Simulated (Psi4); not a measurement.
**KNH2 (SMILES [NH2][K]): levels of theory compared**

We compute a comparison of 4 runs (HF/def2-SVP, U-wB97X/STO-3G, B3LYP/6-31G*, TPSS/6-311G**) of KNH2. 

The calculation is run with Psi4 1.11.

3 further runs of the same task are left out: 2 that didn't finish, 1 set aside as unsound or not needed.

### Step 1. The molecule

KNH2 has 4 atoms, charge 0, and is taken as a singlet. SMILES: `[NH2][K]`. Geometry: relaxed at PBE0-D4/def2-TZVP.

Bond lengths: N1–K2 2.387 Å, N1–H3 1.018 Å, N1–H4 1.018 Å. Angles: K2–N1–H3 128.4°, K2–N1–H4 128.4°, H3–N1–H4 103.1°.

### Step 2. Energy and forces at HF/def2-SVP (run 1)

File input.in:

```
memory 1600 mb

molecule system {
  N     -0.218900     0.035500    -0.153100
  K      1.762300    -0.394400     1.107100
  H     -1.148700    -0.357700    -0.023700
  H     -0.339300     0.656400    -0.950600
  units angstrom
  symmetry c1
}

set basis def2-SVP
set reference rhf
set puream true
set e_convergence 1e-09
set d_convergence 1e-08
set scf_type pk

e, wfn = gradient("hf", return_wfn=True)
oeprop(wfn, "LOWDIN_CHARGES", "WIBERG_LOWDIN_INDICES", "DIPOLE")
print_variables()
```

Run with:

```sh
$ psi4 input.in input.out -n 1
```

input.out:

```text
[...]
  Running in c1 symmetry.
[...]
  Nuclear repulsion =   43.533290780549933
[...]
  Multiplicity = 1
[...]
  Nalpha       = 14
  Nbeta        = 14
[...]
    Number of basis functions: 48
[...]
   @RHF iter   1:  -654.43327930087128   -6.04326e-01   1.24103e-02 DIIS/ADIIS
[...]
   @RHF iter  10:  -654.61155913332527   -7.16227e-12   6.22006e-09 DIIS
[...]
  @RHF Final Energy:  -654.61155913332527
   => Energetics <=
    Nuclear Repulsion Energy =             43.5332907805499332
    One-Electron Energy =                -988.1144019460862182
    Two-Electron Energy =                 289.9695520322109701
    Total Energy =                       -654.6115591333252723
[...]
  -Total Gradient:
     Atom            X                  Y                   Z
    ------   -----------------  -----------------  -----------------
       1        0.005550498996    -0.001237102122     0.003575356273
       2       -0.003872190128     0.000839376348    -0.002462967089
       3       -0.003145694898    -0.002715041071     0.002114317213
       4        0.001467386029     0.003112766844    -0.003226706397
[...]
 Multipole Moments:
 ------------------------------------------------------------------------------------
     Multipole            Electronic (a.u.)      Nuclear  (a.u.)        Total (a.u.)
 ------------------------------------------------------------------------------------
 L = 1.  Multiply by 2.5417464519 to convert [e a0] to [Debye]
 Dipole X            :          6.5903470           -4.1199323            2.4704147
 Dipole Y            :         -1.4299763            0.8938149           -0.5361614
 Dipole Z            :          4.1920833           -2.6206855            1.5713978
 Magnitude           :                                                    2.9765264
[...]
```

Run time: 2.2 s. Hardware: 1 thread of Intel Xeon 6975P-C (Granite Rapids), shared host; peak memory 0.21 GiB.

### Step 3. A single-point energy at U-wB97X/STO-3G (density fitting, ddCOSMO ethanol) (run 2)

File job.json:

```json
{
 "schema_name": "qcschema_input",
 "schema_version": 1,
 "molecule": {
  "schema_name": "qcschema_molecule",
  "schema_version": 2,
  "symbols": ["N", "K", "H", "H"],
  "geometry": [-0.41366105, 0.06708528, -0.28931707, 3.33026435, -0.74530798, 2.09211579, -2.1707284, -0.67595503, -0.04478651, -0.64118407, 1.24041623, -1.79637365],
  "molecular_charge": 0,
  "molecular_multiplicity": 1,
  "fix_symmetry": "c1"
 },
 "driver": "energy",
 "model": {
  "method": "wb97x",
  "basis": "STO-3G"
 },
 "keywords": {
  "reference": "uks",
  "puream": true,
  "ddx": true,
  "ddx_model": "cosmo",
  "ddx_solvent": "ethanol",
  "ddx_radii_set": "bondi"
 }
}
```

Run with:

```sh
$ psi4 --qcschema job.json -n 1 --memory 1600MB
```

stdout:

```text
[...]
  Running in c1 symmetry.
[...]
  Nuclear repulsion =   43.533290813880335
[...]
  Multiplicity = 1
[...]
  Nalpha       = 14
  Nbeta        = 14
[...]
    Number of basis functions: 20
[...]
   @DF-UKS iter   1:  -648.82552018880847   -8.66072e-01   1.80739e-02 DIIS/ADIIS
[...]
   @DF-UKS iter   7:  -648.93629329647467   -1.79665e-07   7.72261e-07 DIIS
[...]
   @S^2 Observed:                3.907985047E-14
[...]
  @DF-UKS Final Energy:  -648.93629329647467
   => Energetics <=
    Nuclear Repulsion Energy =             43.5332908138803347
    One-Electron Energy =                -981.2804938221825068
    Two-Electron Energy =                 320.0037236506194631
    DFT Exchange-Correlation Energy =     -31.1786275481664354
    Empirical Dispersion Energy =           0.0000000000000000
    VV10 Nonlocal Energy =                  0.0000000000000000
    DD Solvation Energy =                 -0.0141863906255754
    Total Energy =                       -648.9362932964747870
[...]
 Multipole Moments:
 ------------------------------------------------------------------------------------
     Multipole            Electronic (a.u.)      Nuclear  (a.u.)        Total (a.u.)
 ------------------------------------------------------------------------------------
 L = 1.  Multiply by 2.5417464519 to convert [e a0] to [Debye]
 Dipole X            :          6.2722569           -4.1199323            2.1523246
 Dipole Y            :         -1.3609844            0.8938149           -0.4671695
 Dipole Z            :          3.9898278           -2.6206855            1.3691424
 Magnitude           :                                                    2.5933182
[...]
```

The result, in JSON:

```text
{
 "driver": "energy",
 "model": {
  "method": "wb97x",
  "basis": "STO-3G"
 },
 "success": true,
 "return_result": -648.9362932964747,
 "properties": {
  "calcinfo_nbasis": 20,
  "calcinfo_nmo": 20,
  "calcinfo_nalpha": 14,
  "calcinfo_nbeta": 14,
  "calcinfo_natom": 4,
  "nuclear_repulsion_energy": 43.53329081388033,
  "return_energy": -648.9362932964747,
  "scf_one_electron_energy": -981.2804938221825,
  "scf_two_electron_energy": 320.00372365061946,
  "scf_xc_energy": -31.178627548166435,
  "scf_dipole_moment": [2.152324590532565, -0.46716950751091824, 1.3691423525471302],
  "scf_total_energy": -648.9362932964747,
  "scf_iterations": 7
 }
}
```

Wall time 2.5 s (1 thread of Intel Xeon 6975P-C (Granite Rapids), shared host); peak memory 0.26 GiB.

### Step 4. A single-point energy at B3LYP/6-31G(d) (Cartesian functions) (run 3)

File job.inp:

```
memory 1600 mb

molecule geom {
  0 1
  N     -0.41366105     0.06708528    -0.28931707
  K      3.33026435    -0.74530798     2.09211579
  H     -2.17072840    -0.67595503    -0.04478651
  H     -0.64118407     1.24041623    -1.79637365
  units au
  symmetry c1
}

set {
  basis                6-31G*
  reference            rks
  puream               false
  e_convergence        1e-09
  d_convergence        1e-08
  scf_type             pk
  dft_radial_points    99
  dft_spherical_points 590
}

E, wfn = energy("b3lyp", return_wfn=True)
print_variables()
```

Run with:

```sh
$ psi4 -n 1 job.inp job.out
```

job.out:

```text
[...]
  Running in c1 symmetry.
[...]
  Nuclear repulsion =   43.533290813880335
[...]
  Multiplicity = 1
[...]
  Nalpha       = 14
  Nbeta        = 14
[...]
    Number of basis functions: 42
[...]
   @RKS iter   1:  -655.40481210793382   -1.13804e-01   2.24298e-02 ADIIS/DIIS
[...]
   @RKS iter  12:  -655.82037744887941    2.27374e-13   1.85543e-09 DIIS
[...]
  @RKS Final Energy:  -655.82037744887941
   => Energetics <=
    Nuclear Repulsion Energy =             43.5332908138803347
    One-Electron Energy =                -988.0039020527809726
    Two-Electron Energy =                 321.8406202384052222
    DFT Exchange-Correlation Energy =     -33.1903864483839399
    Empirical Dispersion Energy =           0.0000000000000000
    VV10 Nonlocal Energy =                  0.0000000000000000
    Total Energy =                       -655.8203774488794124
[...]
 Multipole Moments:
 ------------------------------------------------------------------------------------
     Multipole            Electronic (a.u.)      Nuclear  (a.u.)        Total (a.u.)
 ------------------------------------------------------------------------------------
 L = 1.  Multiply by 2.5417464519 to convert [e a0] to [Debye]
 Dipole X            :          6.1826423           -4.1199323            2.0627100
 Dipole Y            :         -1.3414143            0.8938149           -0.4475994
 Dipole Z            :          3.9328651           -2.6206855            1.3121796
 Magnitude           :                                                    2.4853437
[...]
```

Run time: 4.5 s. Hardware: 1 thread of Intel Xeon 6975P-C (Granite Rapids), shared host; peak memory 0.47 GiB.

### Step 5. Energy and gradient at TPSS/6-311G(d,p) (run 4)

File h2kn.dat:

```
memory 1.6 GB

molecule {
  N     -0.218900     0.035500    -0.153100
  K      1.762300    -0.394400     1.107100
  H     -1.148700    -0.357700    -0.023700
  H     -0.339300     0.656400    -0.950600
  units angstrom
  symmetry c1
}

set {
  puream               true
  e_convergence        1e-09
  d_convergence        1e-08
  scf_type             pk
  dft_radial_points    99
  dft_spherical_points 590
}

result, w = gradient('tpss/6-311G**', return_wfn=True)
```

Run with:

```sh
$ psi4 -i h2kn.dat -o h2kn.out -n 1
```

h2kn.out:

```text
[...]
  Running in c1 symmetry.
[...]
  Nuclear repulsion =   43.533290780549933
[...]
  Multiplicity = 1
[...]
  Nalpha       = 14
  Nbeta        = 14
[...]
    Number of basis functions: 69
[...]
   @RKS iter   1:  -655.38995556377677   -5.18114e-02   1.60592e-02 DIIS/ADIIS
[...]
   @RKS iter  12:  -655.89960464023386   -2.72848e-12   2.27344e-09 DIIS
[...]
    Orbital Energies [Eh]
    ---------------------
    Doubly Occupied:
       1A   -129.146619     2A    -13.937780     3A    -12.914464
       4A    -10.277665     5A    -10.277183     6A    -10.276386
       7A     -1.267775     8A     -0.664766     9A     -0.663575
      10A     -0.662574    11A     -0.618757    12A     -0.293756
      13A     -0.166484    14A     -0.079588
[...]
  @RKS Final Energy:  -655.89960464023386
   => Energetics <=
    Nuclear Repulsion Energy =             43.5332907805499332
    One-Electron Energy =                -988.3049856871838301
    Two-Electron Energy =                 330.0928747611582708
    DFT Exchange-Correlation Energy =     -41.2207844947582416
    Empirical Dispersion Energy =           0.0000000000000000
    VV10 Nonlocal Energy =                  0.0000000000000000
    Total Energy =                       -655.8996046402338607
[...]
  -Total Gradient:
     Atom            X                  Y                   Z
    ------   -----------------  -----------------  -----------------
       1       -0.010048149029     0.002145784520    -0.006352000511
       2        0.002837629218    -0.000616215517     0.001805607511
       3        0.006554691386     0.002902169042    -0.001069983678
       4        0.000663051119    -0.004433305268     0.005620968845
[...]
```

Wall time 13 s (1 thread of Intel Xeon 6975P-C (Granite Rapids), shared host); peak memory 1.1 GiB.

### Step 6. All runs side by side

```
run                                              level      task  integrals  energy (Eh)  dipole moment (D)  HOMO energy (eV)  LUMO energy (eV)  wall time
  1                                        HF/def2-SVP  gradient         pk  -654.611559               7.57             -6.26              0.09      2.2 s
  2  U-wB97X/STO-3G (density fitting, ddCOSMO ethanol)    energy         df  -648.936293               6.59             -2.46              4.22      2.5 s
  3                 B3LYP/6-31G* (Cartesian functions)    energy         pk  -655.820377               6.32             -2.88             -1.34      4.5 s
  4                                      TPSS/6-311G**  gradient         pk  -655.899605               6.30             -2.17             -1.41       13 s
```

### Step 7. Results

```
                       quantity          value
            run 4: total energy  -655.89960 Eh
           run 4: dipole moment         6.30 D
             run 4: HOMO energy       -2.17 eV
             run 4: LUMO energy       -1.41 eV
           run 4: HOMO–LUMO gap        0.75 eV
run 4: largest force on an atom     0.621 eV/Å
```

What this shows: The dipole moment (its size) runs from 6.30 D (TPSS/6-311G**) to 7.57 D (HF/def2-SVP). The two ends differ in method and basis. The HOMO–LUMO gap runs from 0.75 eV (TPSS/6-311G**) to 6.68 eV (U-wB97X/STO-3G). The two ends differ in method and basis and solvent. Totals of different functionals can't be ranked against each other. In run 2 the basis is minimal, so the values are rough. All runs together took 22 s, the longest 13 s.
